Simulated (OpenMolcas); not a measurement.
# GeNH4Cl (SMILES [NH2][GeH2][Cl]), step by step, part 2 of 3

OpenMolcas 26.06. The steps go on from the part before.

**5. An energy scan at SC-NEVPT2(2,2)/ANO-R1 (sfX2C, RICD fitting, pt2 variant SC-NEVPT2) (run 4)**

File step4.input:

```
>>> EXPORT MOLCAS_PRINT=2
>>> COPY $CurrDir/step2.RasOrb $Project.RasOrb
>>> ForEach K in (1, 2, 3, 4, 5, 6, 7, 8, 9)
&gateway
coord
$CurrDir/point$K.xyz
basis
ANO-R1
group
NoSym
ricd
&seward
&rasscf
fileorb
$Project.RasOrb
spin
1
nactel
2 0 0
inactive
29
ras2
2
orblisting
Nothing
&caspt2
sc-nevpt2
frozen
15
>>> EndDo
```

Started as:

```sh
$ export MOLCAS_MEM=1860
$ pymolcas step4.input > step4.log
```

What it wrote:

```text
--- Start Module: gateway ---

                                              &GATEWAY

                       available to each process: 1.9 GB of memory, 1 thread

++    Symmetry information:
      ---------------------

                    Character Table for C1

                             E
                    a        1  x, y, xy, Rz, z, xz, Ry, yz, Rx, I
--

++    Basis set information:
      ----------------------

      Basis set label: N.ANO-R...3S2P1D.

      Electronic valence basis set:
      ------------------
      Associated Effective Charge   7.000000 au
      Associated Actual Charge      7.000000 au
      Nuclear Model: Finite nucleus - Gaussian distribution
        Gaussian exponent, Xi/bohr**(-2):  6.28656E+08

      Shell  nPrim  nBasis  Cartesian Spherical Contaminant
         s      13       3        X
         p       8       2        X
         d       4       1                 X

      Basis set label: GE.ANO-R...5S4P3D1F.

      Electronic valence basis set:
      ------------------
      Associated Effective Charge  32.000000 au
      Associated Actual Charge     32.000000 au
      Nuclear Model: Finite nucleus - Gaussian distribution
        Gaussian exponent, Xi/bohr**(-2):  2.52356E+08

      Shell  nPrim  nBasis  Cartesian Spherical Contaminant
         s      20       5        X
         p      15       4        X
         d       9       3                 X
         f       6       1                 X

      Basis set label: CL.ANO-R...4S3P1D.

      Electronic valence basis set:
      ------------------
      Associated Effective Charge  17.000000 au
      Associated Actual Charge     17.000000 au
      Nuclear Model: Finite nucleus - Gaussian distribution
        Gaussian exponent, Xi/bohr**(-2):  3.84638E+08

      Shell  nPrim  nBasis  Cartesian Spherical Contaminant
         s      17       4        X
         p      11       3        X
         d       7       1                 X

      Basis set label: H.ANO-R...2S1P.

      Electronic valence basis set:
      ------------------
      Associated Effective Charge   1.000000 au
      Associated Actual Charge      1.000000 au
      Nuclear Model: Finite nucleus - Gaussian distribution
        Gaussian exponent, Xi/bohr**(-2):  2.12482E+09

      Shell  nPrim  nBasis  Cartesian Spherical Contaminant
         s       7       2        X
         p       4       1        X
--

++    Molecular structure info:
      -------------------------

                    ************************************************
                    **** Cartesian Coordinates / bohr, angstrom ****
                    ************************************************

     Center  Label                x              y              z                     x              y              z
        1      N1              -1.533414       0.585099      -1.236903             -0.811448       0.309621      -0.654541
        2      GE2              1.060802      -0.382819       0.796253              0.561352      -0.202579       0.421359
        3      CL3              0.745497      -3.882631       1.954922              0.394500      -2.054600       1.034500
        4      H4              -3.249286       0.606453      -0.399566             -1.719448       0.320921      -0.211441
        5      H5              -1.658136      -0.361276      -2.890414             -0.877448      -0.191179      -1.529541
        6      H6               1.021873       1.245369       3.184867              0.540752       0.659021       1.685359
        7      H7               3.518012      -0.273215      -0.722709              1.861652      -0.144579      -0.382441

                    ***************************************
                    *    InterNuclear Distances / bohr    *
                    ***************************************

               1 N1            2 GE2           3 CL3           4 H4            5 H5            6 H6
    1 N1       0.000000
    2 GE2      3.435192        0.000000
    3 CL3      5.944897        3.700083        0.000000
    4 H4       1.909399        4.580993        6.453974        0.000000
    5 H5       1.909261        4.580895        6.454043        3.110077        0.000000
    6 H6       5.149515        2.891018        5.280676        5.612412        6.831749        0.000000
    7 H7       5.149564        2.890872        5.280571        6.831878        5.612416        4.879135

               7 H7
    7 H7       0.000000

                    *******************************************
                    *    InterNuclear Distances / angstrom    *
                    *******************************************

               1 N1            2 GE2           3 CL3           4 H4            5 H5            6 H6
    1 N1       0.000000
    2 GE2      1.817825        0.000000
    3 CL3      3.145904        1.958000        0.000000
    4 H4       1.010410        2.424157        3.415296        0.000000
    5 H5       1.010337        2.424105        3.415332        1.645782        0.000000
    6 H6       2.725006        1.529861        2.794413        2.969961        3.615206        0.000000
    7 H7       2.725032        1.529784        2.794358        3.615274        2.969963        2.581927

               7 H7
    7 H7       0.000000

                    **************************************
                    *    Valence Bond Angles / degree    *
                    **************************************
                          Atom centers                 Phi
                      4 H4       1 N1       5 H5       109.06
                      6 H6       2 GE2      7 H7       115.10
--

[... 129 lines left out ...]
                                         RASSCF iterations: Energy and convergence statistics
[... 23 lines left out ...]
      conf/sym  11     Coeff  Weight
[... 24 lines left out ...]
      Final state energy(ies):
[... 100 lines left out ...]
      Spin density orbitals for root   1 are written to the SPDORB.1 file
[... 93 lines left out ...]
      Reference energy:       -2614.9473780972
[... 16 lines left out ...]
      Total energy:           -2615.7385340944
[... 297 lines left out ...]
      Convergence after 13 iterations
[... 16 lines left out ...]
      Natural orbitals and occupation numbers for root  1
[... 23 lines left out ...]
::    RASSCF root number  1 Total energy:  -2614.96862862
[... 109 lines left out ...]
 ###    WARNING: User changed nr of frozen orbitals.                         ###
[... 84 lines left out ...]
      Total energy:           -2615.7567650282
[... 15 lines left out ...]
      Reference weight:           0.84317
[... 303 lines left out ...]
      Note: transformation to natural orbitals
[... 12 lines left out ...]
      *                                                    Final results                                                     *
[... 20 lines left out ...]
      Von Neumann Entropy (Root   1) =  0.10301
[... 154 lines left out ...]
      Imaginary shift                            0.00
[... 40 lines left out ...]
      Reference weight:           0.84228
[... 27 lines left out ...]
::    SC-NEVPT2 Root  1     Total energy:  -2615.74613863
[... 292 lines left out ...]
      printout of CI-coefficients larger than  0.05 for root  1
[... 12 lines left out ...]
++    Final optimization conditions:
[... 46 lines left out ...]
      Dipole Moment (debye):
[... 144 lines left out ...]
 Compute H0 matrices for state    1
[... 29 lines left out ...]
  FINAL SC-NEVPT2 RESULT:
[... 222 lines left out ...]
      Nuclear repulsion energy =  227.53944921
[... 91 lines left out ...]
      energy=   -2614.888665
[... 15 lines left out ...]
      RASSCF energy for state  1                  -2614.88866520
[... 110 lines left out ...]
      Natural orbitals for root   1 are written to the RASORB.1 file
[... 92 lines left out ...]
  FINAL PC-NEVPT2 RESULT:
[... 15 lines left out ...]
      Reference energy:       -2614.8886651997
[... 289 lines left out ...]
                                         RASSCF iterations: Energy and convergence statistics
[... 23 lines left out ...]
      conf/sym  11     Coeff  Weight
[... 24 lines left out ...]
      Final state energy(ies):
[... 99 lines left out ...]
      Spin density orbitals for root   1 are written to the SPDORB.1 file
[... 93 lines left out ...]
      Reference energy:       -2614.8531937202
[... 16 lines left out ...]
      Total energy:           -2615.6309702468
[... 297 lines left out ...]
      Convergence after 13 iterations
[... 16 lines left out ...]
      Natural orbitals and occupation numbers for root  1
[... 23 lines left out ...]
::    RASSCF root number  1 Total energy:  -2614.83738078
[... 108 lines left out ...]
 ###    WARNING: User changed nr of frozen orbitals.                         ###
[... 84 lines left out ...]
      Total energy:           -2615.6099325565
[... 15 lines left out ...]
      Reference weight:           0.84516
[... 303 lines left out ...]
      Note: transformation to natural orbitals
[... 12 lines left out ...]
      *                                                    Final results                                                     *
[... 20 lines left out ...]
      Von Neumann Entropy (Root   1) =  0.99284
[... 153 lines left out ...]
      Imaginary shift                            0.00
[... 40 lines left out ...]
      Reference weight:           0.84611
[... 27 lines left out ...]
::    SC-NEVPT2 Root  1     Total energy:  -2615.60440707
[... 292 lines left out ...]
      printout of CI-coefficients larger than  0.05 for root  1
[... 12 lines left out ...]
++    Final optimization conditions:
[... 46 lines left out ...]
      Dipole Moment (debye):
[... 26 lines left out ...]
      Total       -0.9149   0.3638  -0.0001   0.3318   0.3318  -0.0562  -0.0562
--

      Natural Bond Order analysis for root number:  1

++    Natural Bond Order analysis
      ---------------------------
      Based on LoProp computed density
      -------------------------------------------------------------------------------------
      Atom A       Atom B       Bond Order
      -------------------------------------------------------------------------------------
      NBO located      0.998 non-bonded electrons on atom N1
      NBO located      0.995 non-bonded electrons on atom GE2
      NBO located      1.004 non-bonded electrons on atom GE2
      NBO located      1.002 non-bonded electrons on atom GE2
      NBO located      0.998 non-bonded electrons on atom GE2
      NBO located      0.998 non-bonded electrons on atom GE2
      NBO located      1.001 non-bonded electrons on atom GE2
      NBO located      1.000 non-bonded electrons on atom GE2
      NBO located      1.000 non-bonded electrons on atom GE2
      NBO located      1.000 non-bonded electrons on atom GE2
      NBO located      1.000 non-bonded electrons on atom GE2
      NBO located      1.000 non-bonded electrons on atom GE2
      NBO located      1.000 non-bonded electrons on atom GE2
      NBO located      1.000 non-bonded electrons on atom GE2
      NBO located      1.000 non-bonded electrons on atom GE2
      NBO located      1.013 non-bonded electrons on atom CL3
      NBO located      1.001 non-bonded electrons on atom CL3
      NBO located      1.000 non-bonded electrons on atom CL3
      NBO located      1.000 non-bonded electrons on atom CL3
      NBO located      1.000 non-bonded electrons on atom CL3
      NBO located      1.000 non-bonded electrons on atom CL3
      NBO located      1.000 non-bonded electrons on atom CL3
      The remaining    9.731 electrons are to be considered as diffuse
--

--

      Average orbitals are written to the RASORB file
      Natural orbitals for root   1 are written to the RASORB.1 file
      Spin density orbitals for root   1 are written to the SPDORB.1 file

--- Stop Module: rasscf /rc=_RC_ALL_IS_WELL_ ---
--- Module rasscf spent 4 seconds ---

--- Start Module: caspt2 ---

                                              &CASPT2

                       available to each process: 1.9 GB of memory, 1 thread

 ###############################################################################
 ###    WARNING: User changed nr of frozen orbitals.                         ###
 ###############################################################################

++    Wave function specifications:
      -----------------------------

      Number of closed shell electrons          28
      Number of electrons in active shells       2
      Max number of holes in RAS1 space          0
      Max number of electrons in RAS3 space      0
      Number of inactive orbitals               14
      Number of active orbitals                  2
      Number of secondary orbitals              60
      Spin quantum number                      0.0
      State symmetry                             1
      Number of CSFs                             3
      Number of CASSCF root(s) available         1
      NEVPT2 state passed to geometry opt.       1
      A file JOBMIX will be created
      This is a CASSCF or RASSCF reference function
--

++    Orbital specifications:
      -----------------------

      Symmetry species                           1
                                                 a
      Frozen orbitals                           15
      Inactive orbitals                         14
      Active orbitals                            2
      Secondary orbitals                        60
      Deleted orbitals                           0
      Number of basis functions                 91
--

++    NEVPT2 specifications:
      ----------------------

      Type of calculation                        SS-NEVPT2
      Internal contraction for energies          partially and strongly contracted
                                                 (PC-NEVPT2 and SC-NEVPT2)
      Denominator threshold for SC-NEVPT2        1.00E-09
      Fock operator                              state-specific
      0th-order Hamiltonian                      DYALL
      IPEA shift                                 0.00
      Real shift                                 0.00
      Imaginary shift                            0.00
      The input orbitals will be transformed to quasi-canonical
--

--------------------------------------------------------------------------------
 Estimated memory requirements:
  POLY3 :                   250070
  RHS:                      657404
  SIGMA :                   634300
  PRPCTL:                        0
 Available workspace:    232485766

++ NEVPT2 computation for group   1

********************************************************************************
 Multi-State initialization phase begins for group   1
--------------------------------------------------------------------------------
********************************************************************************
 Compute H0 matrices for state    1
--------------------------------------------------------------------------------
--------------------------------------------------------------------------------
 H0 matrices have been computed.

********************************************************************************
  NEVPT2 EQUATION SOLUTION
--------------------------------------------------------------------------------

  Total nr of NEVPT2 parameters:
   Before reduction:      492518
   After  reduction:      482983

 Variance of |WF0>:       6.0665124328
-----------------------------------------------------------------------------------------------------------------------------

  FINAL PC-NEVPT2 RESULT:

      Reference energy:       -2614.8332830171
      E2 (Non-variational):      -0.7702107584
      E2 (Variational):          -0.7702107584
      Total energy:           -2615.6034937755
      Residual norm:              0.0000000000
      Reference weight:           0.84627

      Contributions to the PC-NEVPT2 correlation energy
      Active & Virtual Only:         -0.0000035706
      One Inactive Excited:          -0.0684719186
      Two Inactive Excited:          -0.7017352692

  FINAL SC-NEVPT2 RESULT:

      Reference energy:       -2614.8332830171
      E2 (Non-variational):      -0.7702101435
      E2 (Variational):          -0.7702101435
      Total energy:           -2615.6034931606
      Residual norm:              0.0000000000
      Reference weight:           0.84628

      Contributions to the SC-NEVPT2 correlation energy
      Active & Virtual only:         -0.0000035893
      One Inactive Excited:          -0.0684713166
      Two Inactive Excited:          -0.7017352376

   (Skip denominator check etc. with SC-NEVPT2 wavefunction)

   (Skipping property calculation,
    use PROP keyword to activate)
--

  Total SC-NEVPT2 energies:
::    SC-NEVPT2 Root  1     Total energy:  -2615.60349316

  A NEW JOBIPH FILE NAMED 'JOBMIX' IS PREPARED.
********************************************************************************
--- Stop Module: caspt2 /rc=_RC_ALL_IS_WELL_ ---
--- Module caspt2 spent 1 second ---

>>> END FOREACH

.##################.
.# Happy landing! #.
.##################.

    Timing: Wall=149.80 User=133.93 System=14.50
```

Run time: 2.5 min. Hardware: 1 thread of AMD EPYC 7R43 (Zen 3), shared host; peak memory 0.16 GiB.

The scan, from its lowest point:

| Cl3–Ge2 (Å) | energy (kJ/mol) |
| --- | --- |
| 1.958 | 47.7 |
| 2.176 | 0.0 |
| 2.393 | 27.7 |
| 2.720 | 114.5 |
| 3.155 | 228.2 |
| 3.699 | 330.1 |
| 4.351 | 385.5 |
| 5.222 | 399.8 |
| 6.527 | 402.2 |

(Continued in part 3 of 3.)
